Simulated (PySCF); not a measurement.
# C2H6OSeSi: core binding energies at several levels of theory, part 2 of 3

PySCF 2.14.0. Atoms count from 0. Earlier steps stand in the parts before.

## 6. Core-electron binding energies: PBE, X2C

Job settings and geometry (Å):

```
{"job": {"kind": "xps", "xc": "PBE"}, "charge": 0, "multiplicity": 1}
C     -1.627685     0.172872    -0.500331
C     -0.151701    -0.111485    -0.477789
O      0.403575    -0.687125    -1.385483
Si     0.880349     0.483599     1.077497
Se     2.996631    -0.157909     0.603751
H     -1.797520     1.260035    -0.433796
H     -2.110293    -0.278874     0.381684
H     -2.077243    -0.222788    -1.421620
H      0.714090     1.962604     1.222636
H      0.307422    -0.151041     2.304542
H      2.419444    -0.711128    -0.646574
```

Level: delta-SCF UKS PBE, pcX-2 on the ionised atom, pcseg-1 elsewhere, spin-free X2C.

Log:

```text
ground state, core basis on atom 0 (C), 148 functions
  cycle   1  E = -2867.66789888  |g| = 7.68e-01
  cycle   2  E = -2866.41544593  |g| = 2.42e+00
  cycle   3  E = -2867.77183525  |g| = 3.07e-01
  cycle   4  E = -2867.79279704  |g| = 1.46e-01
  cycle   5  E = -2867.79769096  |g| = 2.88e-02
  cycle   6  E = -2867.79797042  |g| = 9.21e-03
  cycle   7  E = -2867.79799679  |g| = 2.35e-03
  cycle   8  E = -2867.79799698  |g| = 6.66e-04
  cycle   9  E = -2867.79799732  |g| = 1.91e-04
  E(ground) = -2867.80220849 Eh
hole in C 1s of atom 0
  cycle   1  E = -2856.56619152  |g| = 1.52e+00
  cycle   2  E = -2853.27502145  |g| = 2.69e+00
  cycle   3  E = -2856.75748010  |g| = 7.90e-01
  cycle   4  E = -2856.84110658  |g| = 8.30e-01
  cycle   5  E = -2855.95589110  |g| = 9.68e-01
  cycle   6  E = -2857.10421468  |g| = 1.77e-01
  cycle   7  E = -2857.11986064  |g| = 6.65e-02
  cycle   8  E = -2857.12245465  |g| = 3.44e-02
  cycle   9  E = -2857.12311676  |g| = 1.46e-02
  cycle  10  E = -2857.12327694  |g| = 5.56e-03
  cycle  11  E = -2857.12329980  |g| = 7.26e-04
  cycle  12  E = -2857.12329971  |g| = 2.28e-04
  E(ion) = -2857.12745324 Eh   <S^2> = 0.7606   hole on atom = 1.000   binding energy = 290.475 eV
ground state, core basis on atom 1 (C), 148 functions
  cycle   1  E = -2867.80288319  |g| = 7.61e-02
  cycle   2  E = -2867.80213536  |g| = 6.64e-02
  cycle   3  E = -2867.80178616  |g| = 7.97e-02
  cycle   4  E = -2867.80296885  |g| = 1.76e-02
  cycle   5  E = -2867.80304609  |g| = 1.23e-03
  cycle   6  E = -2867.80304581  |g| = 4.16e-04
  E(ground) = -2867.80730602 Eh
hole in C 1s of atom 1
  cycle   1  E = -2856.49571020  |g| = 1.52e+00
  cycle   2  E = -2853.44189136  |g| = 2.72e+00
  cycle   3  E = -2856.46964023  |g| = 9.85e-01
  cycle   4  E = -2855.88558533  |g| = 1.16e+00
  cycle   5  E = -2856.96874165  |g| = 3.71e-01
  cycle   6  E = -2857.03397290  |g| = 2.39e-01
  cycle   7  E = -2857.06607108  |g| = 5.29e-02
  cycle   8  E = -2856.92112176  |g| = 3.74e-01
  cycle   9  E = -2856.99327365  |g| = 2.81e-01
  cycle  10  E = -2856.98941857  |g| = 2.88e-01
  cycle  11  E = -2857.06711820  |g| = 3.26e-02
  cycle  12  E = -2857.06807071  |g| = 7.57e-03
  cycle  13  E = -2857.06566410  |g| = 5.38e-02
  cycle  14  E = -2857.06603961  |g| = 4.72e-02
  cycle  15  E = -2857.06668673  |g| = 4.04e-02
  cycle  16  E = -2857.06810388  |g| = 2.28e-03
  cycle  17  E = -2857.06810854  |g| = 8.91e-04
  cycle  18  E = -2857.06810733  |g| = 9.44e-04
  cycle  19  E = -2857.06810640  |g| = 5.53e-04
  cycle  20  E = -2857.06810747  |g| = 1.97e-04
  E(ion) = -2857.07230531 Eh   <S^2> = 1.0278   hole on atom = 1.000   binding energy = 292.114 eV
ground state, core basis on atom 2 (O), 148 functions
  cycle   1  E = -2867.82458019  |g| = 1.21e-01
  cycle   2  E = -2867.81972495  |g| = 1.68e-01
  cycle   3  E = -2867.82287937  |g| = 1.08e-01
  cycle   4  E = -2867.82508845  |g| = 7.87e-03
  cycle   5  E = -2867.82510601  |g| = 1.15e-03
  cycle   6  E = -2867.82510648  |g| = 3.36e-04
  E(ground) = -2867.82931840 Eh
hole in O 1s of atom 2
  cycle   1  E = -2847.23737724  |g| = 2.25e+00
  cycle   2  E = -2845.21470226  |g| = 2.73e+00
  cycle   3  E = -2847.35453196  |g| = 1.02e+00
  cycle   4  E = -2846.82668393  |g| = 1.12e+00
  cycle   5  E = -2847.98723389  |g| = 3.49e-01
  cycle   6  E = -2848.06467699  |g| = 1.63e-01
  cycle   7  E = -2848.07906916  |g| = 6.45e-02
  cycle   8  E = -2847.36135370  |g| = 7.85e-01
  cycle   9  E = -2847.56637718  |g| = 7.11e-01
  cycle  10  E = -2847.38693939  |g| = 7.80e-01
  cycle  11  E = -2847.34911426  |g| = 7.89e-01
  cycle  12  E = -2847.73599256  |g| = 5.83e-01
  cycle  13  E = -2847.88979365  |g| = 4.16e-01
  cycle  14  E = -2847.91124227  |g| = 3.84e-01
  cycle  15  E = -2847.94365343  |g| = 3.50e-01
  cycle  16  E = -2848.08068810  |g| = 5.39e-02
  cycle  17  E = -2848.08161582  |g| = 4.19e-02
  cycle  18  E = -2848.08266012  |g| = 2.74e-02
  cycle  19  E = -2848.08331521  |g| = 6.51e-03
  cycle  20  E = -2848.08303674  |g| = 1.67e-02
  cycle  21  E = -2848.08334535  |g| = 2.88e-03
  cycle  22  E = -2848.08328536  |g| = 7.83e-03
  cycle  23  E = -2848.08333950  |g| = 3.49e-03
  cycle  24  E = -2848.08335294  |g| = 5.41e-04
  cycle  25  E = -2848.08335302  |g| = 1.21e-04
  E(ion) = -2848.08758988 Eh   <S^2> = 0.8467   hole on atom = 1.000   binding energy = 537.200 eV
ground state, core basis on atom 3 (Si), 159 functions
  cycle   1  E = -2867.86467211  |g| = 2.71e-01
  cycle   2  E = -2867.86081508  |g| = 1.51e-01
  cycle   3  E = -2867.84625876  |g| = 3.06e-01
  cycle   4  E = -2867.86520761  |g| = 2.04e-02
  cycle   5  E = -2867.86527280  |g| = 5.72e-03
  cycle   6  E = -2867.86528678  |g| = 9.24e-04
  cycle   7  E = -2867.86528491  |g| = 3.23e-04
  E(ground) = -2867.86891603 Eh
hole in Si 1s of atom 3
  cycle   1  E = -2799.01718579  |g| = 4.42e+00
  cycle   2  E = -2797.63401643  |g| = 2.87e+00
  cycle   3  E = -2798.11924651  |g| = 1.76e+00
  cycle   4  E = -2799.68910770  |g| = 1.01e+00
  cycle   5  E = -2799.85633393  |g| = 6.89e-01
  cycle   6  E = -2800.10772730  |g| = 1.22e-01
  cycle   7  E = -2800.11740523  |g| = 4.68e-02
  cycle   8  E = -2800.11887160  |g| = 1.67e-02
  cycle   9  E = -2800.11904360  |g| = 3.96e-03
  cycle  10  E = -2800.11905196  |g| = 1.17e-03
  cycle  11  E = -2800.11905460  |g| = 2.49e-04
  E(ion) = -2800.12268817 Eh   <S^2> = 0.7517   hole on atom = 1.000   binding energy = 1843.469 eV
hole in Si 2p of atom 3
  cycle   1  E = -2863.60361240  |g| = 1.24e+00
  cycle   2  E = -2862.41347146  |g| = 1.85e+00
  cycle   3  E = -2863.56471504  |g| = 8.67e-01
  cycle   4  E = -2863.88578018  |g| = 3.96e-01
  cycle   5  E = -2863.91832961  |g| = 2.13e-01
  cycle   6  E = -2863.94727872  |g| = 3.51e-02
  cycle   7  E = -2863.94792912  |g| = 1.21e-02
  cycle   8  E = -2863.94800666  |g| = 4.99e-03
  cycle   9  E = -2863.94802077  |g| = 1.00e-03
  cycle  10  E = -2863.94802094  |g| = 2.54e-04
  E(ion) = -2863.95163908 Eh   <S^2> = 0.7527   hole on atom = 1.002   binding energy = 106.595 eV
  2p3/2 = 106.348 eV   2p1/2 = 106.972 eV
```

Run time: 42 s. Hardware: 1 thread of Arm Neoverse N1, shared host; peak memory 0.62 GiB.

The holes in one table. −ε is the ground-state orbital energy:

| hole | stands for | environment | ΔSCF (eV; 2p as the shell's mean) | −ε (eV) | ⟨S²⟩ |
| --- | --- | --- | --- | --- | --- |
| C1s on C0 | C0 | methyl carbon α to a carbonyl | 290.47 | 269.7 | 0.761 |
| C1s on C1 | C1 | carbonyl carbon | 292.11 (doubtful) | 271.8 | 1.028 |
| O1s on O2 | O2 | carbonyl oxygen | 537.20 | 511.2 | 0.847 |
| Si1s on Si3 | Si3 | silicon bonded to C, Se, 2 H | 1843.47 | 1784.1 | 0.752 |
| Si2p on Si3 | Si3 | silicon bonded to C, Se, 2 H | 106.56 | 94.7 | 0.753 |

Doubtful: the ion did not converge, its hole moved, or its ⟨S²⟩ is well above 0.75.

With the spin-orbit splitting: Si3 2p3/2 106.35, 2p1/2 106.97 eV. The table gives each 2p level as the mean over the whole 2p shell (two parts 2p3/2, one part 2p1/2), which differs a little from the single hole in the log.

## 7. Core-electron binding energies: HF, X2C

The job, as its differences from that of step 6:

```diff
@@ -1,2 +1,2 @@
-{"job": {"kind": "xps", "xc": "PBE"}, "charge": 0, "multiplicity": 1}
+{"job": {"kind": "xps", "xc": "HF"}, "charge": 0, "multiplicity": 1}
 C     -1.627685     0.172872    -0.500331
```

Level: delta-SCF UKS HF, pcX-2 on the ionised atom, pcseg-1 elsewhere, spin-free X2C.

Log:

```text
ground state, core basis on atom 0 (C), 148 functions
  cycle   1  E = -2865.05638178  |g| = 7.23e-01
  cycle   2  E = -2865.13137101  |g| = 6.02e-01
  cycle   3  E = -2865.20191869  |g| = 7.29e-02
  cycle   4  E = -2865.20455918  |g| = 2.74e-02
  cycle   5  E = -2865.20493570  |g| = 9.25e-03
  cycle   6  E = -2865.20500665  |g| = 3.94e-03
  cycle   7  E = -2865.20501734  |g| = 1.26e-03
  cycle   8  E = -2865.20501835  |g| = 3.46e-04
  E(ground) = -2865.20501835 Eh
hole in C 1s of atom 0
  cycle   1  E = -2853.94859514  |g| = 1.49e+00
  cycle   2  E = -2854.30391888  |g| = 7.61e-01
  cycle   3  E = -2854.49087822  |g| = 1.34e-01
  cycle   4  E = -2854.49689591  |g| = 6.01e-02
  cycle   5  E = -2854.49840048  |g| = 1.70e-02
  cycle   6  E = -2854.49888159  |g| = 9.39e-03
  cycle   7  E = -2854.49909180  |g| = 3.56e-03
  cycle   8  E = -2854.49911916  |g| = 1.25e-03
  cycle   9  E = -2854.49912319  |g| = 7.68e-04
  cycle  10  E = -2854.49912494  |g| = 7.15e-04
  cycle  11  E = -2854.49912695  |g| = 6.97e-04
  cycle  12  E = -2854.49913462  |g| = 6.41e-04
  cycle  13  E = -2854.49915569  |g| = 4.86e-04
  cycle  14  E = -2854.49916736  |g| = 2.97e-04
  E(ion) = -2854.49916736 Eh   <S^2> = 0.7924   hole on atom = 1.000   binding energy = 291.321 eV
ground state, core basis on atom 1 (C), 148 functions
  cycle   1  E = -2865.21351770  |g| = 3.34e-02
  cycle   2  E = -2865.21366185  |g| = 8.35e-03
  cycle   3  E = -2865.21367217  |g| = 5.08e-03
  cycle   4  E = -2865.21367716  |g| = 7.76e-04
  cycle   5  E = -2865.21367733  |g| = 2.10e-04
  E(ground) = -2865.21367733 Eh
hole in C 1s of atom 1
  cycle   1  E = -2853.87027276  |g| = 1.49e+00
  cycle   2  E = -2854.02735098  |g| = 1.04e+00
  cycle   3  E = -2854.39983270  |g| = 2.26e-01
  cycle   4  E = -2854.42313649  |g| = 7.60e-02
  cycle   5  E = -2854.42734778  |g| = 3.17e-02
  cycle   6  E = -2854.43029966  |g| = 2.75e-02
  cycle   7  E = -2854.43217995  |g| = 2.80e-02
  cycle   8  E = -2854.43039565  |g| = 2.63e-02
  cycle   9  E = -2854.42237751  |g| = 1.54e-02
  cycle  10  E = -2854.42203813  |g| = 9.48e-03
[... 30 cycles left out ...]
  cycle  41  E = -2854.42089832  |g| = 6.55e-03
  cycle  42  E = -2854.42149801  |g| = 4.64e-03
  cycle  43  E = -2854.42080733  |g| = 7.03e-03
  cycle  44  E = -2854.42187425  |g| = 4.76e-03
  cycle  45  E = -2854.42147070  |g| = 4.69e-03
  cycle  46  E = -2854.42122719  |g| = 5.29e-03
  cycle  47  E = -2854.42129380  |g| = 5.11e-03
  cycle  48  E = -2854.42130411  |g| = 5.08e-03
  cycle  49  E = -2854.42136168  |g| = 4.94e-03
  cycle  50  E = -2854.42147578  |g| = 4.72e-03
hole again with damping 0.5
  cycle   1  E = -2853.87027276  |g| = 1.49e+00
  cycle   2  E = -2854.02735098  |g| = 1.04e+00
  cycle   3  E = -2854.41732116  |g| = 9.08e-02
  cycle   4  E = -2854.42276475  |g| = 5.54e-02
  cycle   5  E = -2854.42544668  |g| = 4.16e-02
  cycle   6  E = -2854.42863797  |g| = 2.93e-02
  cycle   7  E = -2854.43125651  |g| = 2.82e-02
  cycle   8  E = -2854.43258958  |g| = 2.85e-02
  cycle   9  E = -2854.43074511  |g| = 2.67e-02
  cycle  10  E = -2854.42270393  |g| = 1.62e-02
[... 60 cycles left out ...]
  cycle  71  E = -2854.42171741  |g| = 4.72e-03
  cycle  72  E = -2854.42172061  |g| = 4.72e-03
  cycle  73  E = -2854.42177611  |g| = 4.77e-03
  cycle  74  E = -2854.42173253  |g| = 4.73e-03
  cycle  75  E = -2854.42171509  |g| = 4.71e-03
  cycle  76  E = -2854.42185289  |g| = 4.82e-03
  cycle  77  E = -2854.42176642  |g| = 4.66e-03
  cycle  78  E = -2854.40689414  |g| = 5.97e-02
  cycle  79  E = -2854.41911502  |g| = 1.52e-02
  cycle  80  E = -2854.42155928  |g| = 4.64e-03
hole again, all orbitals by overlap
  cycle   1  E = -2853.87027276  |g| = 1.49e+00
  cycle   2  E = -2854.02735098  |g| = 1.04e+00
  cycle   3  E = -2854.41732116  |g| = 9.08e-02
  cycle   4  E = -2854.42276475  |g| = 5.54e-02
  cycle   5  E = -2854.42544668  |g| = 4.16e-02
  cycle   6  E = -2854.42863797  |g| = 2.93e-02
  cycle   7  E = -2854.43125651  |g| = 2.82e-02
  cycle   8  E = -2854.43258958  |g| = 2.85e-02
  cycle   9  E = -2854.43074511  |g| = 2.67e-02
  cycle  10  E = -2854.42270393  |g| = 1.62e-02
[... 60 cycles left out ...]
  cycle  71  E = -2854.42171741  |g| = 4.72e-03
  cycle  72  E = -2854.42172061  |g| = 4.72e-03
  cycle  73  E = -2854.42177611  |g| = 4.77e-03
  cycle  74  E = -2854.42173253  |g| = 4.73e-03
  cycle  75  E = -2854.42171509  |g| = 4.71e-03
  cycle  76  E = -2854.42185289  |g| = 4.82e-03
  cycle  77  E = -2854.42176642  |g| = 4.66e-03
  cycle  78  E = -2854.40689414  |g| = 5.97e-02
  cycle  79  E = -2854.41911502  |g| = 1.52e-02
  cycle  80  E = -2854.42155928  |g| = 4.64e-03
  E(ion) = -2854.42155928 Eh   <S^2> = 0.8087   hole on atom = 1.000   binding energy = 293.668 eV
ground state, core basis on atom 2 (O), 148 functions
  cycle   1  E = -2865.23341537  |g| = 3.69e-02
  cycle   2  E = -2865.23351230  |g| = 1.70e-02
  cycle   3  E = -2865.23355559  |g| = 6.69e-03
  cycle   4  E = -2865.23356388  |g| = 6.60e-04
  cycle   5  E = -2865.23356415  |g| = 2.90e-04
  E(ground) = -2865.23356415 Eh
hole in O 1s of atom 2
  cycle   1  E = -2844.64489327  |g| = 2.20e+00
  cycle   2  E = -2845.15458009  |g| = 1.23e+00
  cycle   3  E = -2845.48143817  |g| = 1.16e-01
  cycle   4  E = -2845.48659344  |g| = 3.14e-02
  cycle   5  E = -2845.48729977  |g| = 1.50e-02
  cycle   6  E = -2845.48760103  |g| = 5.05e-03
  cycle   7  E = -2845.48764023  |g| = 2.24e-03
  cycle   8  E = -2845.48764846  |g| = 1.01e-03
  cycle   9  E = -2845.48765043  |g| = 2.95e-04
  E(ion) = -2845.48765043 Eh   <S^2> = 0.7731   hole on atom = 1.000   binding energy = 537.314 eV
ground state, core basis on atom 3 (Si), 159 functions
  cycle   1  E = -2865.27200538  |g| = 8.01e-02
  cycle   2  E = -2865.27227910  |g| = 2.80e-02
  cycle   3  E = -2865.27238325  |g| = 1.50e-02
  cycle   4  E = -2865.27242477  |g| = 9.54e-04
  cycle   5  E = -2865.27242533  |g| = 4.14e-04
  E(ground) = -2865.27242533 Eh
hole in Si 1s of atom 3
  cycle   1  E = -2796.29088722  |g| = 4.32e+00
  cycle   2  E = -2797.19828442  |g| = 1.07e+00
  cycle   3  E = -2797.34274475  |g| = 1.72e-01
  cycle   4  E = -2797.35422988  |g| = 7.66e-02
  cycle   5  E = -2797.35670585  |g| = 1.57e-02
  cycle   6  E = -2797.35686090  |g| = 5.01e-03
  cycle   7  E = -2797.35691411  |g| = 2.36e-03
  cycle   8  E = -2797.35693189  |g| = 1.23e-03
  cycle   9  E = -2797.35693737  |g| = 6.92e-04
  cycle  10  E = -2797.35693937  |g| = 3.26e-04
  E(ion) = -2797.35693937 Eh   <S^2> = 0.7564   hole on atom = 1.000   binding energy = 1848.075 eV
hole in Si 2p of atom 3
  cycle   1  E = -2861.00407052  |g| = 1.21e+00
  cycle   2  E = -2861.27151555  |g| = 4.70e-01
  cycle   3  E = -2861.33319705  |g| = 8.49e-02
  cycle   4  E = -2861.33633712  |g| = 3.76e-02
  cycle   5  E = -2861.33707344  |g| = 1.15e-02
  cycle   6  E = -2861.33723946  |g| = 5.89e-03
  cycle   7  E = -2861.33735257  |g| = 2.88e-03
  cycle   8  E = -2861.33738716  |g| = 1.30e-03
  cycle   9  E = -2861.33739406  |g| = 5.74e-04
  cycle  10  E = -2861.33739519  |g| = 3.40e-04
  E(ion) = -2861.33739519 Eh   <S^2> = 0.7702   hole on atom = 1.002   binding energy = 107.078 eV
  2p3/2 = 106.868 eV   2p1/2 = 107.462 eV
```

Wall time 2.9 min (1 thread of Arm Neoverse N1, shared host); peak memory 0.58 GiB.

Diagnosis: The run did not converge. Numbers from the part that failed are no properties of the molecule.

## 8. X-ray photoelectron lines: SCAN, X2C

The job, as its differences from that of step 7:

```diff
@@ -1,2 +1,2 @@
-{"job": {"kind": "xps", "xc": "HF"}, "charge": 0, "multiplicity": 1}
+{"job": {"kind": "xps", "basis": "pcX-1"}, "charge": 0, "multiplicity": 1}
 C     -1.627685     0.172872    -0.500331
```

Method: delta-SCF UKS SCAN, pcX-1 on the ionised atom, pcseg-1 elsewhere, spin-free X2C.

Log:

```text
ground state, core basis on atom 0 (C), 127 functions
  cycle   1  E = -2868.40092416  |g| = 6.95e-01
  cycle   2  E = -2867.70527357  |g| = 1.88e+00
  cycle   3  E = -2868.49450798  |g| = 2.32e-01
  cycle   4  E = -2868.50648585  |g| = 8.84e-02
  cycle   5  E = -2868.50842375  |g| = 1.73e-02
  cycle   6  E = -2868.50851868  |g| = 6.13e-03
  cycle   7  E = -2868.50853722  |g| = 1.77e-03
  cycle   8  E = -2868.50853847  |g| = 4.59e-04
  E(ground) = -2868.55702177 Eh
hole in C 1s of atom 0
  cycle   1  E = -2857.24166830  |g| = 1.50e+00
  cycle   2  E = -2854.69398288  |g| = 2.32e+00
  cycle   3  E = -2857.46399122  |g| = 7.29e-01
  cycle   4  E = -2857.67770462  |g| = 5.44e-01
  cycle   5  E = -2857.76702609  |g| = 2.75e-01
  cycle   6  E = -2857.79833693  |g| = 8.25e-02
  cycle   7  E = -2857.80185804  |g| = 1.79e-02
  cycle   8  E = -2857.80209462  |g| = 4.78e-03
  cycle   9  E = -2857.80210950  |g| = 1.48e-03
  cycle  10  E = -2857.80211027  |g| = 1.01e-03
  cycle  11  E = -2857.80211109  |g| = 3.46e-04
  E(ion) = -2857.84962253 Eh   <S^2> = 0.7673   hole on atom = 1.000   binding energy = 291.363 eV
ground state, core basis on atom 1 (C), 127 functions
  cycle   1  E = -2868.50707347  |g| = 4.98e-02
  cycle   2  E = -2868.50633292  |g| = 7.61e-02
  cycle   3  E = -2868.50747083  |g| = 2.48e-02
  cycle   4  E = -2868.50759248  |g| = 5.22e-03
  cycle   5  E = -2868.50759872  |g| = 1.23e-03
  cycle   6  E = -2868.50759988  |g| = 3.08e-04
  E(ground) = -2868.55602262 Eh
hole in C 1s of atom 1
  cycle   1  E = -2857.16056895  |g| = 1.50e+00
  cycle   2  E = -2854.58956050  |g| = 2.46e+00
  cycle   3  E = -2857.15642559  |g| = 9.70e-01
  cycle   4  E = -2856.78088788  |g| = 1.02e+00
  cycle   5  E = -2857.62692217  |g| = 3.93e-01
  cycle   6  E = -2857.71168203  |g| = 1.72e-01
  cycle   7  E = -2857.70499817  |g| = 2.11e-01
  cycle   8  E = -2857.71500086  |g| = 1.63e-01
  cycle   9  E = -2857.73259644  |g| = 5.39e-02
  cycle  10  E = -2857.71445490  |g| = 1.61e-01
  cycle  11  E = -2857.73001791  |g| = 8.12e-02
  cycle  12  E = -2857.73515934  |g| = 2.55e-02
  cycle  13  E = -2857.73561443  |g| = 9.58e-03
  cycle  14  E = -2857.73566691  |g| = 5.53e-03
  cycle  15  E = -2857.73564774  |g| = 7.25e-03
  cycle  16  E = -2857.73568458  |g| = 2.46e-03
  cycle  17  E = -2857.73569195  |g| = 4.32e-04
  E(ion) = -2857.78302521 Eh   <S^2> = 1.0528   hole on atom = 1.000   binding energy = 293.148 eV
ground state, core basis on atom 2 (O), 127 functions
  cycle   1  E = -2868.51022201  |g| = 4.38e-02
  cycle   2  E = -2868.50921974  |g| = 7.87e-02
  cycle   3  E = -2868.51047882  |g| = 2.16e-02
  cycle   4  E = -2868.51055827  |g| = 7.42e-03
  cycle   5  E = -2868.51057217  |g| = 1.15e-03
  cycle   6  E = -2868.51057501  |g| = 2.22e-04
  E(ground) = -2868.55644667 Eh
hole in O 1s of atom 2
  cycle   1  E = -2847.89265430  |g| = 2.22e+00
  cycle   2  E = -2846.28251244  |g| = 2.43e+00
  cycle   3  E = -2848.03062121  |g| = 1.00e+00
  cycle   4  E = -2847.69759138  |g| = 9.65e-01
  cycle   5  E = -2848.61631483  |g| = 3.81e-01
  cycle   6  E = -2848.70982232  |g| = 1.61e-01
  cycle   7  E = -2848.72363845  |g| = 7.31e-02
  cycle   8  E = -2848.72345805  |g| = 6.83e-02
  cycle   9  E = -2848.72834391  |g| = 1.37e-02
  cycle  10  E = -2848.72825961  |g| = 1.67e-02
  cycle  11  E = -2848.72854439  |g| = 3.86e-03
  cycle  12  E = -2848.72855981  |g| = 1.03e-03
  cycle  13  E = -2848.72855934  |g| = 2.71e-04
  E(ion) = -2848.77685590 Eh   <S^2> = 0.7965   hole on atom = 1.000   binding energy = 538.230 eV
ground state, core basis on atom 3 (Si), 139 functions
  cycle   1  E = -2868.60487515  |g| = 1.81e-01
  cycle   2  E = -2868.60480468  |g| = 4.13e-02
  cycle   3  E = -2868.60388082  |g| = 7.60e-02
  cycle   4  E = -2868.60500162  |g| = 1.38e-02
  cycle   5  E = -2868.60503471  |g| = 3.05e-03
  cycle   6  E = -2868.60503761  |g| = 2.33e-04
  E(ground) = -2868.61062944 Eh
hole in Si 1s of atom 3
  cycle   1  E = -2799.65145283  |g| = 4.35e+00
  cycle   2  E = -2799.03404540  |g| = 2.44e+00
  cycle   3  E = -2799.38336588  |g| = 1.46e+00
  cycle   4  E = -2800.50520119  |g| = 7.26e-01
  cycle   5  E = -2800.62492331  |g| = 4.28e-01
  cycle   6  E = -2800.71817033  |g| = 7.51e-02
  cycle   7  E = -2800.72178695  |g| = 2.38e-02
  cycle   8  E = -2800.72215394  |g| = 8.88e-03
  cycle   9  E = -2800.72220525  |g| = 2.01e-03
  cycle  10  E = -2800.72220783  |g| = 6.99e-04
  cycle  11  E = -2800.72220506  |g| = 2.73e-04
  E(ion) = -2800.73669735 Eh   <S^2> = 0.7529   hole on atom = 1.000   binding energy = 1846.944 eV
hole in Si 2p of atom 3
  cycle   1  E = -2864.30743119  |g| = 1.24e+00
  cycle   2  E = -2863.62324035  |g| = 1.50e+00
  cycle   3  E = -2864.35158419  |g| = 7.46e-01
  cycle   4  E = -2864.60965773  |g| = 2.82e-01
  cycle   5  E = -2864.62898568  |g| = 1.44e-01
  cycle   6  E = -2864.64190468  |g| = 1.96e-02
  cycle   7  E = -2864.64212992  |g| = 7.31e-03
  cycle   8  E = -2864.64216151  |g| = 3.03e-03
  cycle   9  E = -2864.64216770  |g| = 8.01e-04
  cycle  10  E = -2864.64216821  |g| = 3.89e-04
  E(ion) = -2864.65938040 Eh   <S^2> = 0.7535   hole on atom = 1.002   binding energy = 107.519 eV
  2p3/2 = 107.277 eV   2p1/2 = 107.898 eV
```

Wall time 48 s (1 thread of Arm Neoverse N1, shared host); peak memory 0.5 GiB.

Binding energies by hole, beside the orbital energy of the ground state; the difference holds orbital relaxation and, for a density functional, its self-interaction error:

| hole | stands for | environment | ΔSCF (eV; 2p as the shell's mean) | −ε (eV) | ⟨S²⟩ |
| --- | --- | --- | --- | --- | --- |
| C1s on C0 | C0 | methyl carbon α to a carbonyl | 291.36 | 274.2 | 0.767 |
| C1s on C1 | C1 | carbonyl carbon | 293.15 (doubtful) | 276.4 | 1.053 |
| O1s on O2 | O2 | carbonyl oxygen | 538.23 | 517.0 | 0.797 |
| Si1s on Si3 | Si3 | silicon bonded to C, Se, 2 H | 1846.94 | 1794.1 | 0.753 |
| Si2p on Si3 | Si3 | silicon bonded to C, Se, 2 H | 107.48 | 97.0 | 0.754 |

Doubtful: the ion did not converge, its hole moved, or its ⟨S²⟩ is well above 0.75.

With the spin-orbit splitting: Si3 2p3/2 107.28, 2p1/2 107.90 eV. The table gives each 2p level as the mean over the whole 2p shell (two parts 2p3/2, one part 2p1/2), which differs a little from the single hole in the log.

(Part 2 of 3 ends here.)
